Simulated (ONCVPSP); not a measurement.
# Pseudopotential generation for calcium: ONCV, PBE

Task: generate the file, and judge it by its errors in other configurations, its logarithmic derivatives, its ghosts and its cutoff.

Program: ONCVPSP 4.0.1.1 (patched build). Reference atom: PBE, scalar-relativistic, spherical and spin-unpolarised. All values are calculated.

## Step 1: The atom and the settings

Typed settings, in words:

| Item | Value |
| --- | --- |
| element | calcium (Ca, Z = 20) |
| type | optimised norm-conserving Vanderbilt (ONCV) |
| frozen core | [Ne] 3s2 |
| valence charge | 8 |
| reference configuration | 3p6 4s1.75 (charge +0.25) |
| partial waves | 4s: rc 3.40 bohr, ncon 5, nbas 8, qcut 1.7 1/bohr, 1 projector; 3p: rc 1.35 bohr, ncon 3, nbas 8, qcut 5.4 1/bohr, 2 projectors, debl 1 Ha; d scattering state at 0.04 Ha: rc 2.70 bohr, ncon 4, nbas 8, qcut 3.5 1/bohr, 2 projectors, debl 0.5 Ha |
| local potential | polynomial inside 1.30 bohr (lpopt 5, dvloc0 0 Ha) |
| core correction | not asked for |

An earlier all-electron run gives the scale for the radii.

All-electron outer shells of the reference configuration (PBE, scalar-relativistic, ld1.x):

| shell | level (eV) | outermost node (bohr) | outermost maximum (bohr) |
| --- | --- | --- | --- |
| 3p | -29.59 | 0.42 | 1.04 |
| 4s | -5.00 | 1.43 | 3.33 |
| 3d | -3.41 | – | 1.27 |
| 4p | -2.46 | 1.62 | 4.18 |

## Step 2: The generation run

Ca.dat

```
# ATOM AND REFERENCE CONFIGURATION
# atsym  z   nc   nv     iexc    psfile
  Ca 20.00    4    2        4      upf
#
#   n    l    f
    1    0    2.00
    2    0    2.00
    2    1    6.00
    3    0    2.00
    3    1    6.00
    4    0    1.75
#
# PSEUDOPOTENTIAL AND OPTIMIZATION
# lmax
    2
#
#   l,   rc,      ep,       ncon, nbas, qcut
    0    3.40    0.00    5    8    1.70
    1    1.35    0.00    3    8    5.40
    2    2.70    0.04    4    8    3.50
#
# LOCAL POTENTIAL
# lloc, lpopt,  rc(5),   dvloc0
    4    5    1.30    0.00
#
# VANDERBILT-KLEINMAN-BYLANDER PROJECTORs
# l, nproj, debl
    0    1    3.10
    1    2    1.00
    2    2    0.50
#
# MODEL CORE CHARGE
# icmod, fcfact, rcfact
    0    0.00    0.00
#
# LOG DERIVATIVE ANALYSIS
# epsh1, epsh2, depsh
   -3.00    5.00    0.02
#
# OUTPUT GRID
# rlmax, drl
    6.00    0.01
#
# TEST CONFIGURATIONS
# ncnf
    4
# nvcnf
#   n    l    f
    2
    3    1    6.00
    4    0    2.00
#
    2
    3    1    6.00
    4    0    1.00
#
    2
    3    1    6.00
    4    0    0.00
#
    2
    3    1    6.00
    4    0    1.50
#
```

Started as:

```sh
oncvpsp.x < Ca.dat > Ca.out
```

What the program wrote to Ca.out (without the consistency checks and plot data):

```text
ONCVPSP  (Optimized Norm-Conservinng Vanderbilt PSeudopotential)
scalar-relativistic version 4.0.1.1, modified

#   n    l    f        energy (Ha)
    1    0    2.00    -1.4519717E+02
    2    0    2.00    -1.5286683E+01
    2    1    6.00    -1.2360268E+01
    3    0    2.00    -1.7887866E+00
    3    1    6.00    -1.0873075E+00
    4    0    1.75    -1.8372413E-01

Reference configufation results
  iterations    25
  all-electron total energy (Ha)   -6.80284922D+02

Begin loop to  construct optimized pseudo wave functions
and semi-local pseudopoentials for all angular momenta

Calculating optimized projector #   1

 for l=   0

    Fraction of norm inside rc  0.399117
    Optimizing pswf for qcut=   1.70 a_B^-1,  ecut=   1.44 Ha
    Residual kinetic energy error=  3.10D-03 Ha

    Energy error per electron        Cutoff
         Ha          eV             Ha
         0.01000     0.27211        0.91
         0.00100     0.02721        2.18
         0.00010     0.00272       10.29
         0.00001     0.00027       13.16

WARNING wellstate: negative energy specified for n= 4 l=  1
WARNING scattering state with energy  0.25000000
WARNING will be used for the first projector

   Wellstate for l =  1  n =  4
     eigenvalue =   0.2500
     asymptotic potential =   0.7500
     half-point radius =  3.6972

Calculating optimized projector #   1

 for l=   1

    Fraction of norm inside rc  0.621153
    Optimizing pswf for qcut=   5.38 a_B^-1,  ecut=  14.50 Ha
    Residual kinetic energy error=  4.61D-04 Ha

    Energy error per electron        Cutoff
         Ha          eV             Ha
         0.01000     0.27211       10.51
         0.00100     0.02721       13.51
         0.00010     0.00272       21.83
         0.00001     0.00027       53.69

Calculating optimized projector #   2

 for l=   1

    Fraction of norm inside rc  0.087982
    Optimizing pswf for qcut=   5.38 a_B^-1,  ecut=  14.50 Ha
    Residual kinetic energy error=  2.40D-04 Ha

    Energy error per electron        Cutoff
         Ha          eV             Ha
         0.01000     0.27211        9.03
         0.00100     0.02721       12.57
         0.00010     0.00272       16.18
         0.00001     0.00027       36.28

WARNING wellstate: localized bound state found for n= 3 l= 2
WARNING this state with energy -0.12542153
WARNING will be used for the first projector

   Wellstate for l =  2  n =  4
     eigenvalue =   0.3746
     asymptotic potential =   0.8746
     half-point radius =  4.7888

Calculating optimized projector #   1

 for l=   2

    Fraction of norm inside rc  0.715362
    Optimizing pswf for qcut=   3.49 a_B^-1,  ecut=   6.11 Ha
    Residual kinetic energy error=  2.16D-02 Ha

    Energy error per electron        Cutoff
         Ha          eV             Ha
         0.01000     0.27211        8.30
         0.00100     0.02721       29.38
         0.00010     0.00272       35.00
         0.00001     0.00027       51.63

Calculating optimized projector #   2

 for l=   2

    Fraction of norm inside rc  0.237380
    Optimizing pswf for qcut=   3.49 a_B^-1,  ecut=   6.11 Ha
    Residual kinetic energy error=  5.14D-02 Ha

    Energy error per electron        Cutoff
         Ha          eV             Ha
         0.01000     0.27211        7.77
         0.00100     0.02721       19.28
         0.00010     0.00272       35.20
         0.00001     0.00027       40.26

Construct Vanderbilt / Kleinmman-Bylander projectors

B matrix Hermiticity error, ll=   1
   1   2    9.9047E-05

  Orthonormal projector coefficients  2.8199E+00  4.2915E-01

B matrix Hermiticity error, ll=   2
   1   2    2.2380E-05

  Orthonormal projector coefficients -3.5729E+00 -2.4017E+00

Pseudoatom total energy  -21.995285

Diagnostic tests using Vanderbilt-Kleinman-Bylander pseudopotentials
  1 or more projectors used as specified by nproj input data

   l    rcore       rmatch      e in        delta e   norm test  slope test

   0   3.4005558   3.5038041  -0.1837241  -0.0000002   1.0000001   1.0000106

   1   1.3535082   1.3946036  -1.0873075  -0.0000044   1.0000802   1.0001130
   1   1.3535082   1.3946036   0.2500000  -0.0000025   1.0001951   1.0001951

   2   2.7091100   2.7913645  -0.1254215  -0.0000014   1.0000273   1.0000147
   2   2.7091100   2.7913645   0.3745785   0.0000017   1.0000767   1.0000767

 Testing for bound ghosts
   n   l    E NL Schr. Eq   E Basis Diag.   E Cutoff

       0                       -2.867691     16.14  WARNING - GHOST(-)
   1   0       -0.183724       -0.183029     16.14

   2   1       -1.087312       -1.085692    164.90

   3   2       -0.125423       -0.124146     46.91

 Testing for highly-localized positive-energy ghosts
       l    <radius>/rc     E Basis Diag.   E Cutoff

Test configuration 0

   n   l     f        eae           eps        diff
   1   0  2.0000 -145.19717171
   2   0  2.0000  -15.28668257
   2   1  6.0000  -12.36026819
   3   0  2.0000   -1.78878660
   3   1  6.0000   -1.08730747   -1.08731184   -4.37D-06
   4   0  1.7500   -0.18372413   -0.18372432   -1.91D-07

    Total energies and differences
      AE_ref= -6.80284922D+02  AE_tst= -6.80284922D+02  dif=  0.00D+00
      PS_ref= -2.19952846D+01  PS_tst= -2.19952846D+01  dif= -7.11D-15
      PSP excitation error=  7.11D-15

Test configuration 1

   n   l     f        eae           eps        diff
   1   0  2.0000 -145.13811875
   2   0  2.0000  -15.22784431
   2   1  6.0000  -12.30141192
   3   0  2.0000   -1.73059058
   3   1  6.0000   -1.02927816   -1.02986016   -5.82D-04
   4   0  2.0000   -0.13841232   -0.13848499   -7.27D-05

    Total energies and differences
      AE_ref= -6.80284922D+02  AE_tst= -6.80325146D+02  dif= -4.02D-02
      PS_ref= -2.19952846D+01  PS_tst= -2.20355206D+01  dif= -4.02D-02
      PSP excitation error=  1.16D-05

Test configuration 2

   n   l     f        eae           eps        diff
   1   0  2.0000 -145.39686498
   2   0  2.0000  -15.48531520
   2   1  6.0000  -12.55898915
   3   0  2.0000   -1.98421177
   3   1  6.0000   -1.28188040   -1.27929321    2.59D-03
   4   0  1.0000   -0.32947790   -0.32888199    5.96D-04

    Total energies and differences
      AE_ref= -6.80284922D+02  AE_tst= -6.80093280D+02  dif=  1.92D-01
      PS_ref= -2.19952846D+01  PS_tst= -2.18038138D+01  dif=  1.91D-01
      PSP excitation error=  1.70D-04

Test configuration 3

   n   l     f        eae           eps        diff
   1   0  2.0000 -145.70978685
   2   0  2.0000  -15.79588576
   2   1  6.0000  -12.86974301
   3   0  2.0000   -2.28713139
   3   1  6.0000   -1.58241450   -1.57496757    7.45D-03

    Total energies and differences
      AE_ref= -6.80284922D+02  AE_tst= -6.79658898D+02  dif=  6.26D-01
      PS_ref= -2.19952846D+01  PS_tst= -2.13708930D+01  dif=  6.24D-01
      PSP excitation error=  1.63D-03

Test configuration 4

   n   l     f        eae           eps        diff
   1   0  2.0000 -145.26014070
   2   0  2.0000  -15.34936908
   2   1  6.0000  -12.42297836
   3   0  2.0000   -1.85062663
   3   1  6.0000   -1.14892667   -1.14820721    7.19D-04
   4   0  1.5000   -0.23084974   -0.23072773    1.22D-04

    Total energies and differences
      AE_ref= -6.80284922D+02  AE_tst= -6.80233136D+02  dif=  5.18D-02
      PS_ref= -2.19952846D+01  PS_tst= -2.19435115D+01  dif=  5.18D-02
      PSP excitation error=  1.20D-05
```

Run time: 4.1 s. Hardware: 1 thread of Neoverse-N1, shared host.

The projector energies used in the p channel were -1.087, 0.250 Ha; the program set a typed value aside. The projector energies used in the d channel were -0.125, 0.375 Ha; the program set a typed value aside.

All-electron and pseudo partial waves u(r) = r·R(r), from the program's wave files:

```tsv
r (bohr)	3p AE	3p PS	4s AE	4s PS
0.170	-0.4657	0.0667	0.1078	0.0113
0.340	-0.2339	0.2454	0.1005	0.0251
0.510	0.2660	0.4821	-0.0754	0.0428
0.680	0.6607	0.7095	-0.2080	0.0642
0.850	0.8799	0.8721	-0.2508	0.0885
1.020	0.9519	0.9434	-0.2188	0.1146
1.190	0.9270	0.9258	-0.1407	0.1428
1.360	0.8488	0.8487	-0.0409	0.1743
1.530	0.7471	0.7471	0.0639	0.2109
1.700	0.6405	0.6404	0.1639	0.2536
1.870	0.5390	0.5389	0.2537	0.3018
2.040	0.4476	0.4476	0.3311	0.3529
2.210	0.3681	0.3680	0.3956	0.4033
2.380	0.3004	0.3004	0.4475	0.4492
2.550	0.2439	0.2438	0.4881	0.4881
2.720	0.1972	0.1971	0.5187	0.5185
2.890	0.1590	0.1589	0.5404	0.5404
3.060	0.1279	0.1279	0.5544	0.5543
3.230	0.1027	0.1027	0.5613	0.5613
3.400	0.0823	0.0822	0.5620	0.5620
3.570	0.0658	0.0658	0.5574	0.5574
3.740	0.0525	0.0525	0.5482	0.5482
3.910	0.0419	0.0419	0.5352	0.5352
4.080	0.0333	0.0333	0.5191	0.5191
4.250	0.0265	0.0265	0.5005	0.5005
4.420	0.0210	0.0210	0.4800	0.4800
```

## Step 3: Transferability, from the output's test configurations

The tests as a table, with energies relative to 3p6 4s1.75.

| valence configuration | charge | ΔE all-electron (eV) | error AE − PS (meV) |
| --- | --- | --- | --- |
| 3p6 4s2 | 0 | -1.095 | +0.3 |
| 3p6 4s1 | +1 | 5.215 | +4.6 |
| 3p6 4s0 | +2 | 17.035 | +44 |
| 3p6 4s1.5 | +0.5 | 1.409 | +0.3 |

## Step 4: Scattering by logarithmic derivatives

Taken from the files of the generation run. The phase is arctan(r·R′/R) of the radial function R, unwrapped, with energies in Ha. A pole is an energy at which the radial function vanishes at the test radius. The pseudo phase is shifted by a multiple of π to meet the all-electron one at the reference energy. Levels narrower than the energy grid can be missing from the poles. The last column is the largest difference on the grid between −0.5 and +0.5 Ha.

| channel | radius (bohr) | reference (Ha) | poles AE | poles PS | window around the reference with phases within 0.05 rad (Ha) | largest difference near zero (rad) |
| --- | --- | --- | --- | --- | --- | --- |
| s | 3.44 | -0.18 | -1.78, 0.41, 2.81 | -2.86, 0.35, 1.53, 4.11 | -1.8 to 0.5 | 0.023 |
| p | 1.37 | -1.09 | 1.02 | 1.02 | the whole range | 0.000 |
| d | 2.74 | -0.13 | 0.07, 2.22 | 0.07, 1.84 | below 0.8 | 0.005 |

Phases (rad) along the scan:

```tsv
E (Ha)	s AE	s PS	p AE	p PS
-2.98	1.426	1.425	0.708	0.708
-2.54	1.409	-1.732	0.391	0.391
-2.10	1.385	-1.754	-0.115	-0.115
-1.66	-1.780	-1.789	-0.652	-0.652
-1.22	-1.848	-1.853	-1.013	-1.013
-0.78	-2.008	-2.014	-1.224	-1.224
-0.34	-3.082	-3.089	-1.355	-1.355
0.10	-4.530	-4.538	-1.445	-1.445
0.54	-4.765	-4.830	-1.512	-1.512
0.98	-4.999	-7.310	-1.567	-1.567
1.42	-6.838	-7.819	-1.614	-1.614
1.86	-7.654	-7.956	-1.658	-1.658
2.30	-7.781	-8.312	-1.703	-1.703
2.74	-7.846	-10.597	-1.750	-1.751
3.18	-7.900	-10.868	-1.806	-1.807
3.62	-7.978	-10.944	-1.874	-1.877
4.06	-8.230	-10.991	-1.967	-1.972
4.50	-10.474	-11.033	-2.105	-2.117
4.94	-10.843	-11.092	-2.331	-2.360
```

## Step 5: Plane-wave cutoff and ghosts

Read off the output, the cutoffs (Ha) at which the residual kinetic energy of the hardest occupied pseudo-wave falls to 1 and 0.1 mHa per electron: 14 Ha and 22 Ha.

The program's own ghost test: GHOST(-) flagged for s at -78.0 eV; no localised positive-energy state flagged.

Cutoff (Ha) at which the first wave of each channel reaches a given error (Ha per electron):

```tsv
error	s	p	d
1.0e-02	0.9	10.5	8.3
3.2e-03	1.5	12.0	20.8
1.0e-03	2.2	13.5	29.4
3.2e-04	5.6	15.0	32.4
1.0e-04	10.3	21.8	35.0
3.2e-05	11.9	32.0	42.1
1.0e-05	13.2	53.7	51.6
```

## Step 6: Results

```
                                                quantity                                     value
  cutoffs for 1 and 0.1 mHa per electron, occupied waves                           14 Ha and 22 Ha
                                            bound ghosts                            s at -78.03 eV
                                          GHOST(+) flags                        none at low energy
                            largest test error (AE − PS)                      +44 meV, for 3p6 4s0
largest phase difference near zero energy, channels read                                 0.023 rad
                 projector energies reset by the program  p: -1.087, 0.250 Ha; d: -0.125, 0.375 Ha
```

It has a bound ghost (s), a state that the atom doesn't have, and that rules the file out. The worst unpolarised test, 3p6 4s0, is off by 44 meV on 17.0 eV; by total energies transferability rates as fair. The potential is soft on the atom at that tolerance: the looser tolerance needs 14 Ha. At the looser tolerance the 3p wave is the slowest; 4s needs 2 Ha. That counts occupied waves only; other projectors can need more. Near zero energy the phases of the channels with partial waves agree within 0.023 rad.
